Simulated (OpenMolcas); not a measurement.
# A workflow on AlI (iodoaluminum)

Wanted: a single-point energy (singlet AlI, HF/ANO-RCC-MB), then a single-point energy (singlet AlI, CASSCF(8,7)/ANO-RCC-VDZ), then the energy (singlet AlI, CASPT2(8,7)/ANO-RCC-VDZ), then a single-point energy (doublet AlI+, CASPT2(7,7)/ANO-RCC-VDZ) of AlI. 

The calculation is run with OpenMolcas 26.06.

## 1. The structure to begin with

The species is AlI (2 atoms), meant as a singlet with charge 0. As SMILES, `[Al][I]`. Geometry: the measured bond length.

Bond lengths: Al1–I2 2.537 Å.

## 2. The energy at HF/ANO-RCC-MB (DKH2) (run 1)

Input file geom.xyz:

```xyz
2

Al     0.000000     0.000000     0.000000
I      0.000000     0.000000     2.537102
```

Input file step1.input:

```
* AlI Hartree-Fock

&GATEWAY
  Coord
  geom.xyz
  Basis
  ANO-RCC-MB
  Group
  NoSym

&SEWARD

&SCF
  PrOrbitals
  1 1
```

Run with:

```
$ export MOLCAS_MEM=1860
$ pymolcas step1.input > step1.log
```

Output:

```text
--- Start Module: gateway ---
[...]
--- Stop Module: gateway /rc=_RC_ALL_IS_WELL_ ---
--- Start Module: seward ---
[...]
      Basis functions           36
--- Stop Module: seward /rc=_RC_ALL_IS_WELL_ ---
[...]
--- Start Module: scf ---
[...]
       Convergence after   7 Iterations
[...]
::    Total SCF energy                              -7353.2405789236
[...]
      Total spin, S                                     0.0000000000
[...]
      Total electronic charge=   66.000000
      Total            charge=   -0.000000
[...]
      Dipole Moment (debye):
      Origin of the operator (angstrom)=    0.0000    0.0000    2.0923
                   X=  2.9521E-10               Y= -2.4153E-12               Z= -2.9361E+00           Total=  2.9361E+00
      Quadrupole Moment (debye*angstrom):
[...]
--- Stop Module: scf /rc=_RC_ALL_IS_WELL_ ---
[...]
```

Run time: 2.5 s. Hardware: 1 thread of Intel Xeon 6975P-C (Granite Rapids), shared host; peak memory 0.42 GiB.

## 3. A single-point energy at CASSCF(8,7)/ANO-RCC-VDZ (DKH2, RICD fitting) (run 2)

geom.xyz is that of step 2.

Input file step2.inp:

```
* AlI CASSCF

&GATEWAY
  Coord
  geom.xyz
  Basis
  ANO-RCC-MB
  Group
  NoSym

&SEWARD

&RASSCF
  FileOrb
  $CurrDir/step1.ScfOrb
  Spin
  1
  Nactel
  8 0 0
  Inactive
  29
  Ras2
  7
  OrbListing
  Nothing
>>> COPY $Project.RunFile RUNFIL1
>>> COPY $Project.RasOrb INPORB

&GATEWAY
  Coord
  geom.xyz
  Basis
  ANO-RCC-VDZ
  Group
  NoSym
  RICD

&SEWARD
>>> COPY $Project.RunFile RUNFIL2

&EXPBAS

&RASSCF
  FileOrb
  $Project.ExpOrb
  Spin
  1
  Nactel
  8 0 0
  Inactive
  29
  Ras2
  7
  OrbListing
  Nothing
  OrbAppear
  Compact
```

Run with:

```
$ export MOLCAS_MEM=1860
$ pymolcas step2.inp > step2.log
```

Output:

```text
--- Start Module: gateway ---
[...]
--- Stop Module: gateway /rc=_RC_ALL_IS_WELL_ ---
[...]
      Basis functions           36
[...]
      Number of active orbitals                  7
[...]
      Spin quantum number                      0.0
[...]
      Active orbitals                            7
[...]
      Number of CSFs                           490
[...]
      Number of root(s) required                 1
[...]
      Convergence after  7 iterations
[...]
      printout of CI-coefficients larger than  0.05 for root  1
      energy=   -7353.276588
      conf/sym  1111111     Coeff  Weight
             1  2222000   0.96645 0.93403
             3  2220200  -0.13751 0.01891
             6  2220020  -0.13751 0.01891
            10  2220002  -0.07473 0.00558
           185  0222002  -0.05152 0.00265
      Natural orbitals and occupation numbers for root  1
      sym 1:   1.982724   1.988222   1.988222   1.905601   0.051658   0.051658   0.031914
      ************************************************************************************************************************
      *                                                    Final results                                                     *
[...]
::    RASSCF root number  1 Total energy:  -7353.27658827
[...]
      Basis functions           44
[...]
--- Start Module: expbas ---
[...]
--- Stop Module: expbas /rc=_RC_ALL_IS_WELL_ ---
--- Start Module: rasscf ---
[...]
      Convergence after  9 iterations
[...]
      Natural orbitals and occupation numbers for root  1
      sym 1:   1.982089   1.989361   1.989361   1.907408   0.050449   0.050449   0.030883
      ************************************************************************************************************************
      *                                                    Final results                                                     *
[...]
::    RASSCF root number  1 Total energy:  -7353.28457251
[...]
      Total electronic charge=   66.000000
      Total            charge=   -0.000000
[...]
      Dipole Moment (debye):
      Origin of the operator (angstrom)=    0.0000    0.0000    2.0923
                   X=  2.2232E-10               Y= -4.3425E-12               Z= -2.6371E+00           Total=  2.6371E+00
      Quadrupole Moment (debye*angstrom):
[...]
--- Stop Module: rasscf /rc=_RC_ALL_IS_WELL_ ---
[...]
```

It took 9.3 s on 1 thread of Intel Xeon 6975P-C (Granite Rapids), shared host; peak memory 0.42 GiB.

Run 3 isn't shown in full; the table further down has it.

## 4. The doublet cation: a single-point energy at CASPT2(7,7)/ANO-RCC-VDZ (DKH2, RICD fitting, ipea shift 0.25 Eh, pt2 variant SS) (run 4)

Input file step4.input:

```
>>> EXPORT MOLCAS_PRINT=2
&GATEWAY
Coord
2
angstrom
Al       0.000000       0.000000       0.000000
I        0.000000       0.000000       2.537102
Basis
ANO-RCC-VDZ
Group
NoSym
RICD
&SEWARD
&RASSCF
FileOrb
$CurrDir/step2.RasOrb
Spin
2
Nactel
7 0 0
Inactive
29
Ras2
7
OrbListing
Nothing
OrbAppear
Compact
&CASPT2
Imaginary
0.2
```

Run with:

```
$ export MOLCAS_MEM=1860
$ pymolcas step4.input > step4.log
```

Output:

```text
--- Start Module: gateway ---
[...]
--- Stop Module: gateway /rc=_RC_ALL_IS_WELL_ ---
[...]
      Basis functions           44
[...]
--- Start Module: rasscf ---
[...]
      Number of active orbitals                  7
[...]
      Spin quantum number                      0.5
[...]
      Active orbitals                            7
[...]
      Number of CSFs                           784
[...]
      Number of root(s) required                 1
[...]
      Convergence after  9 iterations
[...]
      printout of CI-coefficients larger than  0.05 for root  1
      energy=   -7352.981401
      conf/sym  1111111     Coeff  Weight
             1  222u000   0.96608 0.93331
            16  u22d00u  -0.09828 0.00966
            23  u2d2u00  -0.06594 0.00435
            30  ud220u0  -0.06594 0.00435
            43  u22u00d  -0.06270 0.00393
            47  u2u2d00  -0.05599 0.00313
[...]
      Natural orbitals and occupation numbers for root  1
      sym 1:   1.935394   1.977493   1.977493   1.007345   0.034240   0.034240   0.033794
      ************************************************************************************************************************
      *                                                    Final results                                                     *
[...]
::    RASSCF root number  1 Total energy:  -7352.98140061
[...]
      Total electronic charge=   65.000000
      Total            charge=    1.000000
[...]
      Dipole Moment (debye):
      Origin of the operator (angstrom)=    0.0000    0.0000    2.0923
                   X=  5.2869E-10               Y=  1.3542E-11               Z= -7.9070E+00           Total=  7.9070E+00
      Center of Charge (angstrom)
[...]
--- Stop Module: rasscf /rc=_RC_ALL_IS_WELL_ ---
--- Start Module: caspt2 ---
[...]
      E2 (Variational):          -0.0515688474
      Total energy:           -7353.0329694564
[...]
      Reference weight:           0.98635
[...]
::    CASPT2 Root  1     Total energy:  -7353.03296946
[...]
--- Stop Module: caspt2 /rc=_RC_ALL_IS_WELL_ ---
[...]
```

Run time: 6.6 s. Hardware: 1 thread of Intel Xeon 6975P-C (Granite Rapids), shared host; peak memory 0.33 GiB.

## 5. The series

| run | level | integral approximation | active rule | partner | energy (Eh) | dipole moment (D) of the reference | wall time |
| --- | --- | --- | --- | --- | --- | --- | --- |
| 1 | HF/ANO-RCC-MB (DKH2) | none | – | base | -7353.240579 | 2.94 | 2.5 s |
| 2 | CASSCF(8,7)/ANO-RCC-VDZ (DKH2, RICD fitting) | RICD | frontier window | base | -7353.284573 | 2.64 | 9.3 s |
| 3 | CASPT2(8,7)/ANO-RCC-VDZ (DKH2, RICD fitting, ipea shift 0.25 Eh, pt2 variant SS) | RICD | frontier window | base | -7353.342166 | 2.64 | 6.6 s |
| 4 | CASPT2(7,7)/ANO-RCC-VDZ (DKH2, RICD fitting, ipea shift 0.25 Eh, pt2 variant SS) | RICD | frontier window | cation | -7353.032969 | – | 6.6 s |

## 6. Summary of results

| quantity | value |
| --- | --- |
| doublet cation: total energy | -7353.03297 Eh |
| vertical ionisation energy (to the doublet cation) | 8.414 eV |

In words: The vertical ionisation energy comes to 8.41 eV (194 kcal/mol). In run 1 the basis is minimal, so the values are rough. All runs together took 25 s, the longest 9.3 s.
